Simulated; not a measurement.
# CH3ClF2Si: the cost of one run

All numbers are computed with the Python package of the program. Level of theory: PBE0/def2-SVP.

### Step 1. The system

Bond lengths: F1–C2 1.406 Å, C2–F3 1.358 Å, C2–Si4 1.755 Å, C2–Cl5 1.773 Å, Si4–H6 1.525 Å, Si4–H7 1.505 Å, Si4–H8 1.501 Å. Angles: F1–C2–F3 105.3°, F1–C2–Si4 112.5°, F1–C2–Cl5 109.7°, F3–C2–Si4 109.8°, F3–C2–Cl5 108.7°, Si4–C2–Cl5 110.7°, C2–Si4–H6 115.7°, C2–Si4–H7 114.7°, C2–Si4–H8 113.6°, H6–Si4–H7 103.7°, H6–Si4–H8 103.9°, H7–Si4–H8 103.8°.

No structure file is read: the coordinates are typed or built in the script.

### Step 2. The script

File energy.py:

```python
import dft as az

params = {
    "basis": "def2-SVP",
    "xc": "pbe0",
}


def main() -> None:
    geometry_ang = [
        ("F", (1.4936, -0.5352, 1.163)),
        ("C", (0.9206, -0.0711, -0.0342)),
        ("F", (1.3131, -0.9577, -0.9857)),
        ("Si", (-0.8321, -0.0148, 0.0392)),
        ("Cl", (1.583, 1.5243, -0.4351)),
        ("H", (-1.4203, 0.9318, 1.0801)),
        ("H", (-1.5021, 0.4042, -1.2411)),
        ("H", (-1.4636, -1.3387, 0.3579)),
    ]
    geometry = az.Crystal.molecule()
    for symbol, xyz in geometry_ang:
        geometry = geometry.atom(symbol, xyz)

    calc = geometry.calculation().basis(gaussian=params["basis"]).functional(params["xc"])
    res = calc.run()
    report = res.report

    print(f"E = {report['free_energy_ev']:.6f} eV = {report['free_energy_ev'] / 27.211386246:.7f} Ha")
    print("converged:", report["converged"], " doubts:", report["published_state_doubts"] or "none")

    state = report["mean_field"]["state"]
    print(f"mean field: {state['energy']['hartree']:.7f} Ha, <S^2> = {abs(state['spin_squared']):.4f}, stability: {state.get('stability', {}).get('kind')}")


if __name__ == "__main__":
    main()
```

### Step 3. The run

Command:

```
> python energy.py
```

**Question.** How long does this script take on 1 thread of Arm Neoverse V1, shared host, and how much memory does it need?

About 3.4 s, with a peak of 0.24 GiB.
